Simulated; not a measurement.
# ZrH3: one candidate structure, part 3 of 4

Where does ZrH3 go from the start given, BCl3 type (P6_3/m, No. 176)?

DFT PBE, scalar-relativistic, plane waves, PAW. Earlier steps stand in the parts before.

## 5. The relaxation

input.yaml reads:

```yaml
crystal:
  lattice:
    - [5.232879785, 0.0, 0.0]
    - [-2.6164398925, 4.5318068288, 0.0]
    - [0.0, 0.0, 3.1832206133]
  atoms:
    - { symbol: Zr, position: [0.3333333333, 0.6666666667, 0.25] }
    - { symbol: Zr, position: [0.6666666667, 0.3333333333, 0.75] }
    - { symbol: H, position: [0.9095712627, 0.3161313927, 0.25] }
    - { symbol: H, position: [0.59343987, 0.9095712627, 0.75] }
    - { symbol: H, position: [0.6838686073, 0.59343987, 0.25] }
    - { symbol: H, position: [0.0904287373, 0.6838686073, 0.75] }
    - { symbol: H, position: [0.40656013, 0.0904287373, 0.25] }
    - { symbol: H, position: [0.3161313927, 0.40656013, 0.75] }
basis:
  ecutwfc: 420
kpoints:
  mp_grid: { grid: [12, 12, 12] }
hamiltonian:
  xc: pbe
scf:
  occupations: { method: gaussian, width: 0.1 }
output:
  forces: true
  stress: true
  eigenvalues: true
relax:
  adjacent_minimum: "off"
  f_tol: 0.01
  max_steps: 80
  cell: { stress_tol: 0.05 }
```

Launch:

```bash
dft run input.yaml --threads 1 --pin off --max-ram 2560MiB --backend cpu --events-out ev --progress --plain --runs-dir out
```

What it wrote:

```text
Warning: RAYON_NUM_THREADS=1 ignored (pool sized by the plan → 1); use --threads N
Engine: dft, x86_64-unknown-linux-gnu
Pseudopotentials: kind: paw
Pseudopotential: Zr, paw, valence charge 12, recommended cutoff 420 eV (normal), Zr.paw
Pseudopotential: H, paw, valence charge 1, recommended cutoff 420 eV (normal), H.paw
Functional definition: PBE
  parameter kappa = 0.804
  parameter beta = 0.06672455060314922
  exchange = pbe_x(kappa = kappa, mu = beta*pi^2/3)
  correlation = pbe_c(beta = beta)
Crystal: 8 atoms, lattice volume = 75.488 Å³
Basis set: ecut = 420 eV, 1493 PW (Γ), exchange–correlation on 72×72×48 points (8 copies of the dense FFT grid, shifted against one another)
Bands: 23, of which v1, the nominal top of the filled ones, is band 15 counted from 1 (14 counted from 0)
Symmetry: 12 space group operations
Space group: P63/m (ITA 176), of the structure as read, at distance tolerance 4.2e-5 Å
k-points: 182 of 1728
Non-local potential: Zr, projectors of the file, l = 0: 3, l = 1: 2, l = 2: 2, l = 3: 2
Non-local potential: H, projectors of the file, l = 0: 2, l = 1: 1
PAW form: soft (Blöchl's): semilocal exchange-correlation on the pseudo side does not see the compensation charge
PAW one-centre angular grid: Zr, 590 points (default); XC on 64 Gauss nodes
PAW one-centre angular grid: H, 110 points (default); XC on 64 Gauss nodes
Initial density: superposition of atomic densities (neutral atoms: chi_scale 0, normalization atom), corrected by the library's trained network
Initial wavefunctions: pseudopotential atomic-orbital guess
Functional: x = pbe(κ = 0.804, μ = 0.2195149727645171), c = pbe(β = 0.06672455060314922)
SCF iter   1: F=—  HF=-8465.894866 eV  |F-HF|=—  |Δ(HF+E_count)|=         —  Δρ=6.18e-3  dr2=2.86e-2  ethr=1.77e-3  ⟨swp⟩=5.9  Hψ=20099  notcnv=0
preconditioner: auto → LDOS  [metal: Δε(μ)=0.013 eV  Ē_g=7.552 eV  σ=0.100 eV  W_gap=0.07  n_scr=8 (ndim 8)  ℏωp=16.0 eV  f_vac=0.045  D(μ)=2.28/eV (n_scr^D=8)  β→1.0]
SCF iter   2: F=—  HF=-8465.888305 eV  |F-HF|=—  |Δ(HF+E_count)|=   6.56e-3  Δρ=1.72e-3  dr2=1.20e-3  ethr=9.54e-5  ⟨swp⟩=2.3  Hψ=7267  notcnv=0  defer=27
SCF iter   3: F=—  HF=-8465.888451 eV  |F-HF|=—  |Δ(HF+E_count)|=   1.46e-4  Δρ=3.24e-4  dr2=9.41e-5  ethr=4.00e-6  ⟨swp⟩=2.0  Hψ=6311  notcnv=0  defer=27
SCF iter   4: F=—  HF=-8465.888442 eV  |F-HF|=—  |Δ(HF+E_count)|=   9.27e-6  Δρ=7.10e-5  dr2=3.93e-6  ethr=3.14e-7  ⟨swp⟩=2.6  Hψ=6040  notcnv=0  defer=27
SCF iter   5: F=—  HF=-8465.888443 eV  |F-HF|=—  |Δ(HF+E_count)|=   1.14e-6  Δρ=9.23e-6  dr2=1.07e-7  ethr=1.31e-8  ⟨swp⟩=2.1  Hψ=5187  notcnv=0  defer=27
SCF iter   6: F=-8465.888443 eV  HF=-8465.888443 eV  |F-HF|=9.24e-10  |Δ(HF+E_count)|=   2.51e-8  Δρ=2.40e-6  dr2=2.76e-9  ethr=3.33e-10  ⟨swp⟩=8.9  Hψ=18414  notcnv=0
SCF 1 converged in 6 iterations: F = -8465.888443 eV  dr2 = 2.76e-9
relax step   1: F+E_penalty+E_count = -8465.88844302 eV  Δ(F+E_penalty+E_count) = +0.000e0 eV  max|allowed force component| = 3.053e-2 eV/Å  Δτ_max = 0.0000 Å  P = +0.094 GPa  Ω = 75.488 Å³  (6 SCF iters, dr2 threshold 1.00e-7 eV, accepted)
Crystal: 8 atoms, lattice volume = 74.917 Å³
Basis set: ecut = 420 eV, 1469 PW (Γ), exchange–correlation on 72×72×48 points (8 copies of the dense FFT grid, shifted against one another)
Initial density: handed on by an earlier stage of this run
Initial wavefunctions: those handed on with the density
iter 1 solved again at ethr=2.42e-5 eV; its pass at ethr=3.10e-3 eV (dr2=7.25e-3 eV) is discarded
SCF iter   1: F=—  HF=-8465.883105 eV  |F-HF|=—  |Δ(HF+E_count)|=         —  Δρ=3.90e-3  dr2=6.94e-3  ethr=2.42e-5  ⟨swp⟩=1.2  Hψ=22672  notcnv=0
preconditioner: auto → LDOS  [metal: Δε(μ)=0.015 eV  Ē_g=7.579 eV  σ=0.100 eV  W_gap=0.08  n_scr=8 (ndim 8)  ℏωp=16.1 eV  f_vac=0.039  D(μ)=2.55/eV (n_scr^D=26)  β→1.0]
SCF iter   2: F=—  HF=-8465.882322 eV  |F-HF|=—  |Δ(HF+E_count)|=   7.83e-4  Δρ=4.72e-4  dr2=7.76e-5  ethr=2.31e-5  ⟨swp⟩=2.0  Hψ=5440  notcnv=0
SCF iter   3: F=—  HF=-8465.882405 eV  |F-HF|=—  |Δ(HF+E_count)|=   8.30e-5  Δρ=9.81e-5  dr2=5.79e-6  ethr=2.59e-7  ⟨swp⟩=2.2  Hψ=5901  notcnv=0
SCF iter   4: F=—  HF=-8465.882408 eV  |F-HF|=—  |Δ(HF+E_count)|=   3.26e-6  Δρ=3.35e-5  dr2=5.85e-7  ethr=1.93e-8  ⟨swp⟩=2.7  Hψ=7054  notcnv=0
SCF iter   5: F=-8465.882408 eV  HF=-8465.882408 eV  |F-HF|=1.36e-8  |Δ(HF+E_count)|=   1.70e-7  Δρ=5.82e-6  dr2=2.02e-8  ethr=1.42e-9  ⟨swp⟩=5.4  Hψ=16607  notcnv=0
SCF 2 converged in 5 iterations: F = -8465.882408 eV  dr2 = 2.02e-8
relax step   2: F+E_penalty+E_count = -8465.88240847 eV  Δ(F+E_penalty+E_count) = +6.035e-3 eV  max|allowed force component| = 7.381e-2 eV/Å  Δτ_max = 0.0397 Å  P = +0.173 GPa  Ω = 74.917 Å³  energy of the carried Pulay correction = +5.740e-4 eV  (5 SCF iters, dr2 threshold 4.25e-7 eV, rejected (line search))
Crystal: 8 atoms, lattice volume = 75.535 Å³
iter 1 solved again at ethr=1.18e-5 eV; its pass at ethr=3.10e-3 eV (dr2=3.53e-3 eV) is discarded
SCF iter   1: F=—  HF=-8465.890438 eV  |F-HF|=—  |Δ(HF+E_count)|=         —  Δρ=2.81e-3  dr2=3.56e-3  ethr=1.18e-5  ⟨swp⟩=1.8  Hψ=22563  notcnv=0
preconditioner: auto → LDOS  [metal: Δε(μ)=0.001 eV  Ē_g=7.561 eV  σ=0.100 eV  W_gap=0.01  n_scr=8 (ndim 8)  ℏωp=16.0 eV  f_vac=0.046  D(μ)=2.44/eV (n_scr^D=26)  β→1.0]
SCF iter   2: F=—  HF=-8465.890124 eV  |F-HF|=—  |Δ(HF+E_count)|=   3.13e-4  Δρ=3.61e-4  dr2=5.91e-5  ethr=1.18e-5  ⟨swp⟩=2.0  Hψ=5448  notcnv=0
SCF iter   3: F=—  HF=-8465.890165 eV  |F-HF|=—  |Δ(HF+E_count)|=   4.05e-5  Δρ=7.91e-5  dr2=3.98e-6  ethr=1.97e-7  ⟨swp⟩=2.3  Hψ=6076  notcnv=0
SCF iter   4: F=—  HF=-8465.890167 eV  |F-HF|=—  |Δ(HF+E_count)|=   1.94e-6  Δρ=2.33e-5  dr2=3.96e-7  ethr=1.33e-8  ⟨swp⟩=2.8  Hψ=6817  notcnv=0
SCF iter   5: F=—  HF=-8465.890167 eV  |F-HF|=—  |Δ(HF+E_count)|=   2.02e-8  Δρ=4.04e-6  dr2=1.68e-8  ethr=1.32e-9  ⟨swp⟩=2.1  Hψ=5686  notcnv=0
SCF iter   6: F=—  HF=-8465.890167 eV  |F-HF|=—  |Δ(HF+E_count)|=   8.06e-9  Δρ=5.95e-7  dr2=6.47e-10  ethr=5.59e-11  ⟨swp⟩=2.0  Hψ=5541  notcnv=0
SCF iter   7: F=-8465.890167 eV  HF=-8465.890167 eV  |F-HF|=5.46e-12  |Δ(HF+E_count)|=  2.18e-11  Δρ=9.86e-8  dr2=6.49e-12  ethr=1.00e-12  ⟨swp⟩=5.6  Hψ=16085  notcnv=0
SCF 3 converged in 7 iterations: F = -8465.890167 eV  dr2 = 6.49e-12
relax step   3: F+E_penalty+E_count = -8465.89016700 eV  Δ(F+E_penalty+E_count) = -1.724e-3 eV  max|allowed force component| = 4.568e-3 eV/Å  Δτ_max = 0.0112 Å  P = -0.119 GPa  Ω = 75.535 Å³  energy of the carried Pulay correction = -4.728e-5 eV  (7 SCF iters, accepted)
Crystal: 8 atoms, lattice volume = 75.373 Å³
iter 1 solved again at ethr=1.22e-7 eV; its pass at ethr=3.10e-3 eV (dr2=3.65e-5 eV) is discarded
SCF iter   1: F=—  HF=-8465.890361 eV  |F-HF|=—  |Δ(HF+E_count)|=         —  Δρ=2.18e-4  dr2=3.35e-5  ethr=1.22e-7  ⟨swp⟩=2.6  Hψ=20788  notcnv=0
preconditioner: auto → LDOS  [metal: Δε(μ)=0.004 eV  Ē_g=7.578 eV  σ=0.100 eV  W_gap=0.02  n_scr=8 (ndim 8)  ℏωp=16.0 eV  f_vac=0.044  D(μ)=2.47/eV (n_scr^D=26)  β→1.0]
SCF iter   2: F=—  HF=-8465.890345 eV  |F-HF|=—  |Δ(HF+E_count)|=   1.53e-5  Δρ=4.58e-5  dr2=1.96e-6  ethr=1.12e-7  ⟨swp⟩=2.0  Hψ=5278  notcnv=0
SCF iter   3: F=—  HF=-8465.890346 eV  |F-HF|=—  |Δ(HF+E_count)|=   1.11e-7  Δρ=1.26e-5  dr2=1.40e-7  ethr=6.53e-9  ⟨swp⟩=2.0  Hψ=5456  notcnv=0
SCF iter   4: F=-8465.890346 eV  HF=-8465.890346 eV  |F-HF|=3.06e-9  |Δ(HF+E_count)|=   3.68e-8  Δρ=2.44e-6  dr2=7.22e-9  ethr=1.25e-10  ⟨swp⟩=4.7  Hψ=13398  notcnv=0
SCF 4 converged in 4 iterations: F = -8465.890346 eV  dr2 = 7.22e-9
relax step   4: F+E_penalty+E_count = -8465.89034562 eV  Δ(F+E_penalty+E_count) = -1.786e-4 eV  max|allowed force component| = 1.839e-3 eV/Å  Δτ_max = 0.0008 Å  P = +0.099 GPa  Ω = 75.373 Å³  energy of the carried Pulay correction = +1.153e-4 eV  (4 SCF iters, dr2 threshold 3.75e-8 eV, accepted)
Crystal: 8 atoms, lattice volume = 75.447 Å³
iter 1 solved again at ethr=2.28e-8 eV; its pass at ethr=3.10e-3 eV (dr2=6.83e-6 eV) is discarded
SCF iter   1: F=—  HF=-8465.890302 eV  |F-HF|=—  |Δ(HF+E_count)|=         —  Δρ=9.35e-5  dr2=6.26e-6  ethr=2.28e-8  ⟨swp⟩=2.2  Hψ=20702  notcnv=0
preconditioner: auto → LDOS  [metal: Δε(μ)=0.004 eV  Ē_g=7.572 eV  σ=0.100 eV  W_gap=0.02  n_scr=8 (ndim 8)  ℏωp=16.0 eV  f_vac=0.044  D(μ)=2.47/eV (n_scr^D=26)  β→1.0]
SCF iter   2: F=—  HF=-8465.890295 eV  |F-HF|=—  |Δ(HF+E_count)|=   7.70e-6  Δρ=2.09e-5  dr2=3.52e-7  ethr=2.09e-8  ⟨swp⟩=2.0  Hψ=5307  notcnv=0
SCF iter   3: F=-8465.890295 eV  HF=-8465.890295 eV  |F-HF|=2.52e-9  |Δ(HF+E_count)|=   3.10e-8  Δρ=5.09e-6  dr2=2.62e-8  ethr=1.50e-10  ⟨swp⟩=5.0  Hψ=13896  notcnv=0
SCF 5 converged in 3 iterations: F = -8465.890295 eV  dr2 = 2.62e-8
relax step   5: F+E_penalty+E_count = -8465.89029463 eV  Δ(F+E_penalty+E_count) = +5.099e-5 eV  max|allowed force component| = 6.391e-5 eV/Å  Δτ_max = 0.0003 Å  P = +0.001 GPa  Ω = 75.447 Å³  energy of the carried Pulay correction = +4.077e-5 eV  (3 SCF iters, dr2 threshold 4.51e-8 eV, accepted)
Initial wavefunctions: pseudopotential atomic-orbital guess (no wavefunctions were taken with the density)
iter 1 solved again at ethr=1.00e-8 eV; its pass at ethr=3.10e-3 eV (dr2=3.00e-6 eV) is discarded
SCF iter   1: F=—  HF=-8465.890269 eV  |F-HF|=—  |Δ(HF+E_count)|=         —  Δρ=3.65e-5  dr2=5.57e-8  ethr=1.00e-8  ⟨swp⟩=4.0  Hψ=32272  notcnv=0
SCF iter   2: F=—  HF=-8465.890282 eV  |F-HF|=—  |Δ(HF+E_count)|=   1.28e-5  Δρ=1.90e-6  dr2=4.50e-9  ethr=1.86e-10  ⟨swp⟩=2.2  Hψ=5732  notcnv=0
SCF iter   3: F=—  HF=-8465.890282 eV  |F-HF|=—  |Δ(HF+E_count)|=   1.08e-9  Δρ=6.73e-7  dr2=3.96e-10  ethr=1.50e-11  ⟨swp⟩=2.7  Hψ=6793  notcnv=0
SCF iter   4: F=-8465.890282 eV  HF=-8465.890282 eV  |F-HF|=1.09e-11  |Δ(HF+E_count)|=  8.00e-11  Δρ=1.66e-7  dr2=2.75e-11  ethr=1.00e-12  ⟨swp⟩=5.7  Hψ=15505  notcnv=0
SCF 6 converged in 4 iterations: F = -8465.890282 eV  dr2 = 2.75e-11
relax step   6: F+E_penalty+E_count = -8465.89028185 eV  Δ(F+E_penalty+E_count) = +1.278e-5 eV  max|allowed force component| = 8.892e-5 eV/Å  Δτ_max = 0.0000 Å  P = -0.001 GPa  Ω = 75.447 Å³  stress off target by 1.10e-2 GPa  SCF on the basis re-selected at this cell (its energy is not comparable with the rows above)  (4 SCF iters)
basis re-selected at this cell: Δ(F+E_penalty+E_count) = +1.278e-5 eV, ΔP = -0.001 GPa vs the last step (what re-selecting the basis moved, of the pressure what is left beyond the Pulay correction that the steps carried, after the strain that the cell walked since its last selection, with what the two solves' SCF thresholds leave and, on support functions, any second-order correction that the steps lacked; it is no measure of the basis error at this ecutwfc). This SCF's stress stands 1.10e-2 GPa from its target on what of the cell is left free (relax.cell.stress_tol is 5.00e-2 GPa) and its largest allowed force component is 8.89e-5 eV/Å (relax.f_tol is 1.00e-2 eV/Å): within both
SCF converged after 4 iterations
Free energy (F): -8465.890282 eV
Harris-Foulkes:  -8465.890282 eV  (|F-HF|=1.09e-11)
Internal energy: -8465.877910 eV  (E = F + TS)
E sigma→0 (E₀):  -8465.884096 eV
Entropy (-TS):   -0.012372 eV (-1.546 meV/atom)
Fermi energy:    9.022012 eV
--- Per-component energies (eV) ---
  E_band       = -322.344984
  E_kinetic    = 750.797771
  E_local      = -1882.981932  (includes V_loc(G=0)·N_el)
  E_nonlocal   = 165.975877
  E_hartree    = 631.142907
  E_xc         = -379.650729
  E_vxc        = -454.836135  (∫ρ·V_xc dr)
  E_paw        = -5910.403298  (= ΣΔE_a)
  E_vpaw       = -163.579399  (= ΣTr[D̂ρ^β])
  E_aug_tail   = -0.007217  (compensation charges beyond the density's cutoff)
  E_ewald      = -1840.751289
  E_smearing   = -0.012372  (= −TS)
  E_closure    = -0.000000  (closes the sum)
  Σ components = -8465.890282   (vs F -8465.890282, Δ=0.00e0)
--- Forces (eV/Å), atoms counted from 1 ---
  atom   1  Zr     0.00000000     0.00000000    -0.00000000
  atom   2  Zr    -0.00000000    -0.00000000     0.00000000
  atom   3  H     -0.00008892    -0.00001571     0.00000000
  atom   4  H     -0.00003086    -0.00008486    -0.00000000
  atom   5  H      0.00005806    -0.00006916     0.00000000
  atom   6  H      0.00008892     0.00001571    -0.00000000
  atom   7  H      0.00003086     0.00008486     0.00000000
  atom   8  H     -0.00005806     0.00006916    -0.00000000
  max |Σ_I F_I| component: 2.33e-18 eV/Å
--- Stress (GPa, compression-positive) ---
        0.004449       0.000000       0.000000
       -0.000000       0.004449      -0.000000
        0.000000      -0.000000      -0.010953
  P = ⅓ Tr σ = -0.0007 GPa (-0.007 kbar)
--- Band table (eV; the first three rows and the last of 182) ---
  k-point 0: bands = ["-40.4415", "-40.3685", "-18.7014", "-18.7014", "-18.3694", "-18.3694", "-18.1796", "-18.0566", "-0.2536", "3.3373", "4.4762", "4.4762", "4.6784", "4.6784", "8.3064", "10.3077", "10.3077", "11.6748", "11.6748", "12.0317", "12.0317", "14.1557", "14.3062"]
  k-point 1: bands = ["-40.4364", "-40.3658", "-18.6902", "-18.6902", "-18.3691", "-18.3691", "-18.2231", "-18.1051", "-0.1110", "3.4723", "4.4279", "4.4279", "4.6004", "4.6004", "8.4852", "10.1781", "10.1781", "11.4100", "11.4100", "12.4236", "12.4236", "14.2382", "14.3171"]
  k-point 2: bands = ["-40.4222", "-40.3588", "-18.6582", "-18.6582", "-18.3695", "-18.3695", "-18.3398", "-18.2361", "0.2974", "3.8148", "4.2854", "4.2854", "4.3904", "4.3904", "9.0144", "9.9642", "9.9642", "11.2184", "11.2184", "12.9210", "12.9210", "14.1924", "14.4800"]
  k-point 181: bands = ["-40.3467", "-40.3467", "-18.8395", "-18.8395", "-18.4516", "-18.4516", "-18.3762", "-18.3762", "3.2894", "3.2894", "3.6558", "3.6558", "4.3143", "4.3143", "8.9542", "8.9542", "10.6090", "10.6090", "11.3782", "11.3782", "14.6439", "14.6439", "14.7276"]
--- Relaxed structure (5 steps of the walk, 4 accepted, 1 SCFs on fresh bases) ---
  F+E_penalty+E_count = -8465.89028185 eV   max|allowed force component| = 8.892e-5 eV/Å   (the final SCF, on the basis selected at the relaxed cell)
  cell:  # Å, volume = 75.4474 Å³
    - [5.24338685730652, -3.6568740117125262e-19, -4.133364486785464e-33]
    - [-2.62169342865326, 4.540906220296898, -4.2484816144152215e-19]
    - [-2.514372883985462e-33, -2.9842080126511746e-19, 3.168765234221142]
  atoms:
    - { symbol: Zr, position: [0.33333333333333326, 0.6666666666666667, 0.25] }
    - { symbol: Zr, position: [0.6666666666666669, 0.3333333333333333, 0.75] }
    - { symbol: H, position: [0.9106715113010985, 0.31473389422963344, 0.25] }
    - { symbol: H, position: [0.595937617071465, 0.9106715113010985, 0.75] }
    - { symbol: H, position: [0.6852661057703665, 0.595937617071465, 0.25] }
    - { symbol: H, position: [0.08932848869890136, 0.6852661057703664, 0.75] }
    - { symbol: H, position: [0.40406238292853486, 0.0893284886989014, 0.25] }
    - { symbol: H, position: [0.3147338942296335, 0.4040623829285349, 0.75] }
```

Wall time 2.4 min (1 thread of Intel Xeon Platinum 8259CL at 2.50GHz (Skylake/Cascade Lake), shared host); peak memory 0.6 GiB.

Relaxation path:

| step | energy from step 1 (eV/cell) | largest force component (eV/Å) | pressure (GPa) | volume (Å³) |
| --- | --- | --- | --- | --- |
| 1 | 0.0000 | 0.0305 | 0.09 | 75.49 |
| 2 | 0.0060 | 0.0738 | 0.17 | 74.92 |
| 3 | -0.0017 | 0.0046 | -0.12 | 75.54 |
| 4 | -0.0019 | 0.0018 | 0.10 | 75.37 |
| 5 | -0.0019 | 0.0001 | 0.00 | 75.45 |
| 6 | -0.0018 | 0.0001 | 0.00 | 75.45 |

Step 1 is the start. Step 6 repeats the geometry before it on a plane-wave basis chosen anew for that cell, so its energy need not be comparable with the rows above. Step 2 was tried and not accepted.

|  | before | after | change |
| --- | --- | --- | --- |
| a (Å) | 5.233 | 5.243 | +0.2 % |
| b (Å) | 5.233 | 5.243 | +0.2 % |
| c (Å) | 3.183 | 3.169 | -0.5 % |
| volume (Å³/atom) | 9.44 | 9.43 | -0.1 % |
| shortest distance (Å) | 2.053 | 2.056 | +0.2 % |
| space group (0.01 Å) | P6_3/m | P6_3/m | same |

Forces and stress were held to the start's 12 operations: a distortion of lower symmetry was not tested.

(Part 3 of 4 ends here.)
